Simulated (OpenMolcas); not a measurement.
# Nb⁴⁺ among point charges: CASSCF and CASPT2 levels and susceptibility

Aim: the splitting of the states of Nb⁴⁺ in the field of 4 point charges, its lowest levels with spin-orbit coupling and its magnetic susceptibility.

Method: state-averaged CASSCF and CASPT2, spin-orbit coupling by RASSI with atomic mean-field integrals. Code: OpenMolcas 26.06.

**1. The system**

```
Species                           : Nb⁴⁺ (niobium, Z = 41, 37 electrons)
Basis                             : ANO-RCC-VDZP [6s5p3d1f], 43 functions
Scalar Hamiltonian                : DKH2, point nucleus
Inactive shells                   : 1s 2s 2p 3s 3p 3d 4s 4p
Active space                      : 1 electron in 5 orbitals (4d)
Some configurations of this space : 4d
Orbitals                          : optimised for each spin and parity, averaged over all roots
```

The outer shells:

4d
```
4d [↑ ][  ][  ][  ][  ]
```

The ion sits among 4 point charges of -2.5 e arranged as a square (D4h), 1.93 Å from the ion.

Each step is its own input file, run in one work folder so that later steps find the files of earlier ones. Labels, J, g values, rates, χT and fits are worked out afterwards by a script from the matrices that RASSI stores. The input lists half of the charges; inversion (Group=XYZ) makes the rest.

**2. Basis and integrals**

The input, a.inp:

```
&GATEWAY
Coord
1

Nb 0.0 0.0 0.0
Basis=ANO-RCC-VDZP
Group=XYZ
NoMove
AngMom=0.0 0.0 0.0
AMFI
XField
2 Angstrom 0
1.930000 0.000000 0.000000 -2.500000
0.000000 1.930000 0.000000 -2.500000
&SEWARD
```

Started as:

```bash
$ OMP_NUM_THREADS=1 MOLCAS_MEM=1689 MOLCAS_PROJECT=a pymolcas a.inp > a.log
```

Output:

```text
Basis set label: NB.ANO-RCC...6S5P3D1F.

      Electronic valence basis set:
      ------------------
      Associated Effective Charge  41.000000 au
      Associated Actual Charge     41.000000 au
      Nuclear Model: Point charge

      Shell  nPrim  nBasis  Cartesian Spherical Contaminant
         s      21       6        X
         p      18       5        X
         d      13       3                 X
         f       6       1                 X
                  Relativistic Douglas-Kroll-Hess integrals:
                    - DKH order of Hamiltonian: 2
                    - DKH order of Properties : 0
                  Atomic mean-field integrals
```

**3. Reference wave functions, doublets of even parity, 5 roots**

The input, a.inp:

```
&RASSCF
FileOrb=start.orb
Symmetry=1
Spin=2
nActEl=1 0 0
Inactive=9 9
Ras2=5 0
CIRoot=5 5 1
SDav=5
CIMx=300
Iter=120 100
PrWF=0.3
OrbListing=Nothing
MaxOrb=0
>>> COPY $Project.JobIph JOB001
```

start.orb holds the contracted functions of the basis, ordered by shell, or the orbitals of the step before.

Output:

```text
Wave function specifications:
      -----------------------------

      Number of closed shell electrons          36
      Number of electrons in active shells       1
      Max number of holes in RAS1 space          0
      Max nr of electrons in RAS3 space          0
      Number of inactive orbitals               18
      Number of active orbitals                  5
      Number of secondary orbitals              20
      Spin quantum number                      0.5
      State symmetry                             1
Orbital specifications:
      -----------------------

      Symmetry species                           1   2
                                                ag  au
      Frozen orbitals                            0   0
      Inactive orbitals                          9   9
      Active orbitals                            5   0
      RAS1 orbitals                              0   0
      RAS2 orbitals                              5   0
      RAS3 orbitals                              0   0
      Secondary orbitals                         7  13
      Deleted orbitals                           0   0
      Number of basis functions                 21  22
      Number of CSFs                             5
      Number of root(s) required                 5
      Iter CI   SX   CI       RASSCF       Energy    max ROT     max BLB   max BLB  Level Ln srch  Step   QN
          iter iter root      energy       change     param      element    value   shift minimum  type update
 Nr of preliminary CI iterations:   1
      Total energies have been shifted. Add                -3000.00 au
        1   1    8    0  -824.69914023    0.00E+00   2.37E-01*   7  13 2 -3.30E-01*  0.67   0.00    SX    NO
        2   1    8    0  -824.84853973   -1.49E-01*  1.19E-01*   7  10 2  5.88E-02*  0.67   0.00    SX    NO
        3   1    7    0  -824.86493977   -1.64E-02*  6.63E-02    7  10 2  1.65E-02*  0.67   0.00    SX    NO
        4   1    7    0  -824.86810888   -3.17E-03*  3.98E-02   14  21 1  6.20E-03*  0.67   0.00    SX    NO
        5   1    7    0  -824.86892664   -8.18E-04*  4.21E-02   12  15 1 -3.32E-03*  0.67   2.19    LS   YES
        6   1    7    0  -824.86926706   -3.40E-04*  1.78E-02    9  15 2 -2.20E-03*  0.66   1.13    QN   YES
        7   1    6    0  -824.86934380   -7.67E-05*  2.48E-02    9  15 2 -1.82E-03*  0.66   2.50    LS   YES
        8   1    6    0  -824.86939278   -4.90E-05*  1.71E-02    9  15 2 -1.31E-03*  0.66   1.22    QN   YES
        9   1    6    0  -824.86942410   -3.13E-05*  1.36E-02    7  10 2  7.06E-04*  0.66   1.82    LS   YES
       10   1    6    0  -824.86943211   -8.01E-06* -5.69E-03    7  10 2  1.05E-03*  0.66   1.04    QN   YES
       11   1    6    0  -824.86943888   -6.77E-06* -4.76E-03    9  15 2  5.19E-04*  0.66   1.85    LS   YES
       12   1    6    0  -824.86944068   -1.80E-06*  1.51E-03    9  15 1 -2.98E-04*  0.66   1.01    QN   YES
       13   1    6    0  -824.86944112   -4.39E-07*  7.59E-04    7  10 2 -1.16E-04*  0.66   1.50    LS   YES
       14   1    6    0  -824.86944117   -5.54E-08*  3.65E-04    9  15 2 -7.64E-05   0.66   1.00    QN   YES
       15   1    5    0  -824.86944120   -2.82E-08*  1.26E-04    9  15 2 -2.57E-05   0.66   1.41    QN   YES
       16   1    5    0  -824.86944121   -4.01E-09   2.03E-05    7  20 2 -5.69E-06   0.66   1.11    QN   YES
      Convergence after 16 iterations
       17   1    5    0  -824.86944121   -1.95E-10   2.03E-05    9  15 2  2.71E-06   0.66   1.11    QN   YES
      Natural orbitals and occupation numbers for root  1
      sym 1:   0.000000   0.000000   1.000000  -0.000000   0.000000
      Natural orbitals and occupation numbers for root  2
      sym 1:  -0.000000   1.000000   0.000000   0.000000   0.000000
      Natural orbitals and occupation numbers for root  3
      sym 1:   0.000000   0.000000  -0.000000   1.000000   0.000000
::    RASSCF root number  1 Total energy:  -3824.99090230
::    RASSCF root number  2 Total energy:  -3824.91079300
::    RASSCF root number  3 Total energy:  -3824.91079300
::    RASSCF root number  4 Total energy:  -3824.80898358
::    RASSCF root number  5 Total energy:  -3824.72573415
```

**4. RASSI: spin-orbit coupling between the states**

The input, a.inp:

```
&RASSI
NrOfJobIphs=1 5
1 2 3 4 5
IphNames
JOB001
EJob
SpinOrbit
DIPRint=1.0
SOCoupling=1000.0
Subsets=2
Property=9
'ANGMOM' 1 'ANGMOM' 2 'ANGMOM' 3 'MLTPL  1' 1 'MLTPL  1' 2 'MLTPL  1' 3
'AMFI' 1 'AMFI' 2 'AMFI' 3
SOProperty=3
'ANGMOM' 1 'ANGMOM' 2 'ANGMOM' 3
```

Output:

```text
SPIN-FREE ENERGIES:
  (Shifted by EMIN (a.u.) =      -3824.9909022981)

 SF State       Relative EMIN(au)   Rel lowest level(eV)    D:o, cm**(-1)      L_eff

     1             0.0000000000        0.0000000000              0.0000         1.6
     2             0.0801092963        2.1798850039          17581.9583         1.8
     3             0.0801092963        2.1798850039          17581.9583         1.8
     4             0.1819187146        4.9502604093          39926.5428         2.0
     5             0.2651681493        7.2155929295          58197.6818         2.0
     Dipole printing threshold changed to   1.00000000E+00
Eigenvalues of complex Hamiltonian:
   -----------------------------------
  (Shifted by EMIN (a.u.) =      -3824.9909022981)

 SO State       Relative EMIN(au)   Rel lowest level(eV)    D:o, cm**(-1)     J-value

     1            -0.0000821112        0.0000000000              0.0000         1.7
     2            -0.0000821112        0.0000000000              0.0000         1.7
     3             0.0787372759        2.1447847853          17298.8559         1.7
     4             0.0787372759        2.1447847853          17298.8559         1.7
     5             0.0814836574        2.2195176345          17901.6170         1.7
     6             0.0814836574        2.2195176345          17901.6170         1.7
     7             0.1818207798        4.9498298259          39923.0699         1.2
     8             0.1818207798        4.9498298259          39923.0699         1.2
     9             0.2653458547        7.2226629007          58254.7050         1.1
    10             0.2653458547        7.2226629007          58254.7050         1.1
Weights of the five most important spin-orbit-free states for each spin-orbit state.

 SO State  Total energy (au)           Spin-free states, spin, and weights
 -------------------------------------------------------------------------------------------------------
    1        -0.000082       1 0.5  0.9990    2 0.5  0.0005    3 0.5  0.0005    4 0.5  0.0000    5 0.5  0.0000
    2        -0.000082       1 0.5  0.9990    2 0.5  0.0005    3 0.5  0.0005    5 0.5  0.0000    4 0.5  0.0000
    3         0.078737       2 0.5  0.4995    3 0.5  0.4995    1 0.5  0.0010    5 0.5  0.0000    4 0.5  0.0000
    4         0.078737       2 0.5  0.4995    3 0.5  0.4995    1 0.5  0.0010    5 0.5  0.0000    4 0.5  0.0000
    5         0.081484       3 0.5  0.4997    2 0.5  0.4997    4 0.5  0.0005    5 0.5  0.0002    1 0.5  0.0000
    6         0.081484       3 0.5  0.4997    2 0.5  0.4997    4 0.5  0.0005    5 0.5  0.0002    1 0.5  0.0000
    7         0.181821       4 0.5  0.9977    5 0.5  0.0017    2 0.5  0.0003    3 0.5  0.0003    1 0.5  0.0000
    8         0.181821       4 0.5  0.9977    5 0.5  0.0017    2 0.5  0.0003    3 0.5  0.0003    1 0.5  0.0000
    9         0.265346       5 0.5  0.9981    4 0.5  0.0018    2 0.5  0.0001    3 0.5  0.0001    1 0.5  0.0000
   10         0.265346       5 0.5  0.9981    4 0.5  0.0018    2 0.5  0.0001    3 0.5  0.0001    1 0.5  0.0000
 -------------------------------------------------------------------------------------------------------
```

These steps: 1.8 s of run time, 1 thread, shared host.

States without spin-orbit coupling:

```tsv
state	degeneracy	E (cm-1)	free-ion L (%)
2A1	1	0	D (100)
2E	2	17582	D (100)
2B2	1	39927	D (100)
2B1	1	58198	D (100)
```

With spin-orbit coupling:

| E (cm-1) | Degeneracy | Label | 2S+1 | g |
| --- | --- | --- | --- | --- |
| 0.0 | 2 | E1/2 | 2 | 1.87 1.87 2.00 |
| 17299 | 2 | E1/2 | 2 | 0.00 0.14 0.14 |
| 17902 | 2 | E3/2 | 2 | 0.03 0.03 4.00 |
| 39923 | 2 | E3/2 | 2 | 1.67 2.06 2.06 |
| 58255 | 2 | E3/2 | 2 | 2.03 2.03 2.33 |

Principal g values are given for doublets only; a zero marks a field direction without first-order Zeeman splitting.

Powder χT (cm³ K/mol): 0.34 at 2 K, 0.34 at 5 K, 0.34 at 10 K, 0.34 at 20 K, 0.35 at 50 K, 0.35 at 100 K, 0.35 at 150 K, 0.35 at 200 K, 0.35 at 250 K, 0.36 at 300 K.

Orbitals of the lowest block (energies include the constant potential of the surroundings):

```tsv
shell	space	energy (hartree)	mean occupation	⟨r²⟩ (bohr²)
1s	inactive	-700.2935	2.000	0.00172
2s	inactive	-99.8806	2.000	0.0292
2p	inactive	-88.8963	6.000	0.0231
3s	inactive	-17.0463	2.000	0.222
3p	inactive	-13.3459	6.000	0.228
3d	inactive	-7.2750	10.000	0.224
4s	inactive	-1.6288	2.000	1.51
4p	inactive	-0.5124	6.000	1.80
4d	RAS2		1.000	4.30
```

**5. CASPT2: IPEA 0.25, imaginary shift 0.1 (closed shells correlated: 4s 4p)**

The input, a.inp:

```
>>> COPY JOB001 $Project.JobIph
&CASPT2
Multistate=5 1 2 3 4 5
NoMult
Frozen=8 6
IPEA=0.25
Imaginary=0.1
MaxIter=60
WThr=0.0 0.3 0.05
PrWF=0.5
NoMix
```

Output:

```text
Orbital specifications:
      -----------------------

      Symmetry species                           1   2
                                                ag  au
      Frozen orbitals                            8   6
      Inactive orbitals                          1   3
      Active orbitals                            5   0
      Secondary orbitals                         7  13
      Deleted orbitals                           0   0
      Number of basis functions                 21  22
Type of calculation                        SS-CASPT2
      Fock operator                              state-specific
      IPEA shift                                 0.25
      Real shift                                 0.00
      Imaginary shift                            0.10
      The input orbitals will be transformed to quasi-canonical
Reference energy:       -3824.9909022981
      E2 (Non-variational):      -0.1544706576
      Shift correction:          -0.0000940184
      E2 (Variational):          -0.1545646760
      Total energy:           -3825.1454669741
      Residual norm:              0.0000000972
      Reference weight:           0.96469
      Contributions to the CASPT2 correlation energy
      Active & Virtual Only:         -0.0000000024
      One Inactive Excited:          -0.0286271968
      Two Inactive Excited:          -0.1258434584
Reference energy:       -3824.9107930018
      E2 (Non-variational):      -0.1519015230
      Shift correction:          -0.0000899404
      E2 (Variational):          -0.1519914634
      Total energy:           -3825.0627844653
      Residual norm:              0.0000006530
      Reference weight:           0.96542
      Contributions to the CASPT2 correlation energy
      Active & Virtual Only:         -0.0000000011
      One Inactive Excited:          -0.0322482199
      Two Inactive Excited:          -0.1196533021
::    CASPT2 Root  1     Total energy:  -3825.14546697
::    CASPT2 Root  2     Total energy:  -3825.06278447
::    CASPT2 Root  3     Total energy:  -3825.06278447
::    CASPT2 Root  4     Total energy:  -3824.96150102
::    CASPT2 Root  5     Total energy:  -3824.87814224
```

This run took 0.47 s in all on 1 thread, shared host.

SS-CASPT2: lowest energy less the reference's lowest, -0.1546 hartree; reference weights 0.965.

States without spin-orbit coupling:

```tsv
state	degeneracy	E (cm-1)	free-ion L (%)
2A1	1	0	D (100)
2E	2	18147	D (100)
2B2	1	40376	D (100)
2B1	1	58671	D (100)
```

With spin-orbit coupling:

```
E (cm-1)  Degeneracy  Label  2S+1               g
       0           2   E1/2     2  1.87 1.87 2.00
   17860           2   E1/2     2  0.00 0.13 0.13
   18470           2   E3/2     2  0.03 0.03 4.00
   40370           2   E3/2     2  1.67 2.06 2.06
   58730           2   E3/2     2  2.03 2.03 2.33
```

Powder χT (cm³ K/mol): 0.34 at 2 K, 0.34 at 5 K, 0.34 at 10 K, 0.34 at 20 K, 0.35 at 50 K, 0.35 at 100 K, 0.35 at 150 K, 0.35 at 200 K, 0.35 at 250 K, 0.36 at 300 K.

**6. The methods side by side**

A. CASSCF
B. SS-CASPT2, IPEA 0.25, imaginary shift 0.1 (closed shells correlated: 4s 4p)

```tsv
method	ground state	first state of that spin (cm-1)	first gap with spin-orbit (cm-1)	χT at 300 K
A	2A1	2E 17580	17298.9	0.36
B	2A1	2E 18150	17862.5	0.36
```

**7. What came out**

| quantity | value |
| --- | --- |
| method | SS-CASPT2, IPEA 0.25, imaginary shift 0.1 (closed shells correlated: 4s 4p) |
| spin-free ground state | 2A1, 1-fold in its orbital part |
| first state of the same spin within the active space | 2E at 18100 cm⁻¹ |
| lowest level | 2-fold E1/2, g = 1.87, 1.87, 2.00 |
| next level | 17862.5 cm⁻¹ |
| χT at 300 K | 0.36 cm³ K/mol |
| effective moment at 300 K | 1.69 μB |

Cost by method:

```tsv
method	time of its own steps	time with the reference
A. CASSCF	1.8 s	1.8 s
B. SS-CASPT2, IPEA 0.25, imaginary shift 0.1, +4s 4p	0.47 s	2.3 s
```

Times are of one thread on a shared host.

In words: The spin-free ground state (2A1) comes to 100 % from free-ion D terms and keeps the highest spin of the shell. χT at 300 K is 0.36, against 0.38 cm³ K/mol for the spin alone; near agreement at one temperature doesn't show that the orbital moment is quenched. The field of point charges can differ much from that of real complexes. Point charges carry no covalency, so the field is a model and not that of real ligands.
